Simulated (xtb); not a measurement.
**BPNH3Cl (SMILES [NH]B(P)Cl): GFN2-xTB**

What is the vertical ionisation energy of BPNH3Cl at GFN2-xTB? 

The results are computed with xtb 6.7.1.

19 further runs of the same task are left out: 19 set aside as unsound or not needed.

### Step 1. The structure to begin with

BPNH3Cl has 7 atoms, charge 0, and is taken as a doublet. SMILES: `[NH]B(P)Cl`. Geometry: relaxed at GFN2-xTB. This is one conformer, not always the lowest.

Bond lengths: N1–B2 1.299 Å, B2–P3 2.053 Å, B2–Cl4 1.711 Å, N1–H5 0.996 Å, P3–H6 1.393 Å, P3–H7 1.395 Å. Angles: N1–B2–P3 116.0°, N1–B2–Cl4 134.2°, P3–B2–Cl4 109.7°, B2–N1–H5 140.2°, B2–P3–H6 98.8°, B2–P3–H7 94.2°, H6–P3–H7 92.4°.

### Step 2. Energy and gradient at GFN2-xTB

Contents of .CHRG:

```
0
```

Contents of .UHF:

```
1
```

Contents of geom.xyz:

```xyz
7
BClH3NP
N     -0.78551     1.08241    -0.72409
B     -0.72402    -0.17315    -0.39596
P      0.58542    -0.64432     1.11338
Cl    -1.42581    -1.60456    -1.01861
H     -0.45668     1.97071    -0.41617
H      1.27071     0.56625     1.18563
H      1.53590    -1.19735     0.25582
```

Command:

```
$ xtb geom.xyz --gfn2 --json --grad --parallel 1 | tee geom.out
```

The log of the run:

```text
* xtb version 6.7.1
[...]
          :  # basis functions                  31          :
[...]
          :  # electrons                        23          :
[...]
          :  Hamiltonian                  GFN2-xTB          :
[...]
          :  net charge                          0          :
          :  unpaired electrons                  1          :
[...]
   *** convergence criteria satisfied after 15 iterations ***
[...]
         ::                     SUMMARY                     ::
         :::::::::::::::::::::::::::::::::::::::::::::::::::::
         :: total energy             -12.733181233980 Eh    ::
         :: gradient norm              0.000362514790 Eh/a0 ::
         :: HOMO-LUMO gap              4.049170650255 eV    ::
         ::.................................................::
         :: SCC energy               -12.826932864870 Eh    ::
         :: -> isotropic ES            0.045360991782 Eh    ::
         :: -> anisotropic ES         -0.001149820589 Eh    ::
         :: -> anisotropic XC          0.004450844778 Eh    ::
         :: -> dispersion             -0.004228063860 Eh    ::
         :: repulsion energy           0.093751630890 Eh    ::
         :: add. restraining           0.000000000000 Eh    ::
         :: total charge              -0.000000000000 e     ::
         :::::::::::::::::::::::::::::::::::::::::::::::::::::
[...]
        12        1.0000           -0.3652018              -9.9376 (HOMO)
        13                         -0.2163975              -5.8885 (LUMO)
[...]
     #   Z          covCN         q      C6AA      α(0)
     1   7 N        1.729    -0.383    30.775     8.208
     2   5 B        2.594     0.361    16.756     6.956
     3  15 P        3.011    -0.046   162.299    22.886
     4  17 Cl       0.940    -0.226   106.305    15.774
     5   1 H        0.861     0.172     1.261     1.759
     6   1 H        0.977     0.060     2.192     2.314
     7   1 H        0.977     0.062     2.164     2.299
[...]
molecular dipole:
                 x           y           z       tot (Debye)
 q only:        0.811       0.404       0.623
   full:        0.910       0.451       0.474       2.849
molecular quadrupole (traceless):
[...]
          | TOTAL ENERGY              -12.733181233980 Eh   |
          | GRADIENT NORM               0.000362514790 Eh/α |
          | HOMO-LUMO GAP               4.049170650255 eV   |
           -------------------------------------------------
[...]
```

Standard error:

```text
normal termination of xtb
```

Run time: 0.048 s. Hardware: 1 thread of Intel Xeon Platinum 8488C (Sapphire Rapids), shared host.

### Step 3. The singlet cation at the same level

Contents of detailed.inp:

```
$chrg 1
$spin 0
$end
```

Contents of struc.xyz:

```xyz
7
BClH3NP
N     -0.785510     1.082410    -0.724090
B     -0.724020    -0.173150    -0.395960
P      0.585420    -0.644320     1.113380
Cl    -1.425810    -1.604560    -1.018610
H     -0.456680     1.970710    -0.416170
H      1.270710     0.566250     1.185630
H      1.535900    -1.197350     0.255820
```

Command:

```
$ xtb --grad -I detailed.inp --json --gfn 2 --parallel 1 -- struc.xyz | tee run.log
```

The log of the run:

```text
* xtb version 6.7.1
[...]
          :  # basis functions                  31          :
[...]
          :  # electrons                        22          :
[...]
          :  Hamiltonian                  GFN2-xTB          :
[...]
          :  net charge                          1          :
          :  unpaired electrons                  0          :
[...]
   *** convergence criteria satisfied after 16 iterations ***
[...]
         ::                     SUMMARY                     ::
         :::::::::::::::::::::::::::::::::::::::::::::::::::::
         :: total energy             -12.262354706171 Eh    ::
         :: gradient norm              0.060520729953 Eh/a0 ::
         :: HOMO-LUMO gap              1.045550163018 eV    ::
         ::.................................................::
         :: SCC energy               -12.356106337061 Eh    ::
         :: -> isotropic ES            0.134766651586 Eh    ::
         :: -> anisotropic ES         -0.015250943264 Eh    ::
         :: -> anisotropic XC          0.003312299318 Eh    ::
         :: -> dispersion             -0.003734854807 Eh    ::
         :: repulsion energy           0.093751630890 Eh    ::
         :: add. restraining           0.000000000000 Eh    ::
         :: total charge               1.000000000005 e     ::
         :::::::::::::::::::::::::::::::::::::::::::::::::::::
[...]
        11        2.0000           -0.6153410             -16.7443 (HOMO)
        12                         -0.5769177             -15.6987 (LUMO)
[...]
     #   Z          covCN         q      C6AA      α(0)
     1   7 N        1.729    -0.233    26.869     7.669
     2   5 B        2.594     0.307    17.459     7.101
     3  15 P        3.011     0.412   143.242    21.501
     4  17 Cl       0.940     0.031    98.261    15.165
     5   1 H        0.861     0.243     0.913     1.496
     6   1 H        0.977     0.121     1.598     1.975
     7   1 H        0.977     0.119     1.615     1.986
[...]
molecular dipole:
                 x           y           z       tot (Debye)
 q only:        0.726      -0.409       1.034
   full:        0.602      -0.648       0.657       2.799
molecular quadrupole (traceless):
[...]
          | TOTAL ENERGY              -12.262354706171 Eh   |
          | GRADIENT NORM               0.060520729953 Eh/α |
          | HOMO-LUMO GAP               1.045550163018 eV   |
           -------------------------------------------------
[...]
```

Standard error:

```text
normal termination of xtb
```

It took 0.048 s on 1 thread of Intel Xeon Platinum 8488C (Sapphire Rapids), shared host.

### Step 4. Results

Level: GFN2-xTB.

```
                                          quantity          value
                     doublet BPNH3Cl: total energy   -12.73318 Eh
                    doublet BPNH3Cl: dipole moment         2.85 D
      doublet BPNH3Cl: HOMO energy (partly filled)       -9.94 eV
                      doublet BPNH3Cl: LUMO energy       -5.89 eV
                doublet BPNH3Cl: dispersion energy  -11.10 kJ/mol
         doublet BPNH3Cl: largest force on an atom     0.013 eV/Å
   doublet BPNH3Cl: mean polarisability (D4 model)     60.2 bohr³
                      singlet cation: total energy   -12.26235 Eh
                       singlet cation: HOMO energy      -16.74 eV
                       singlet cation: LUMO energy      -15.70 eV
                     singlet cation: HOMO–LUMO gap        1.05 eV
                 singlet cation: dispersion energy   -9.81 kJ/mol
          singlet cation: largest force on an atom     2.204 eV/Å
    singlet cation: mean polarisability (D4 model)     56.9 bohr³
vertical ionisation energy (to the singlet cation)      12.812 eV
```

In words: Removing an electron at fixed nuclei costs 12.81 eV (295 kcal/mol). Only the singlet of the ionised species was computed; a triplet could lie lower. No empirical shift is applied, and without it xTB methods put this difference several eV too high. Mulliken charges (doublet BPNH3Cl) run from -0.38 on N1 to +0.36 on B2.
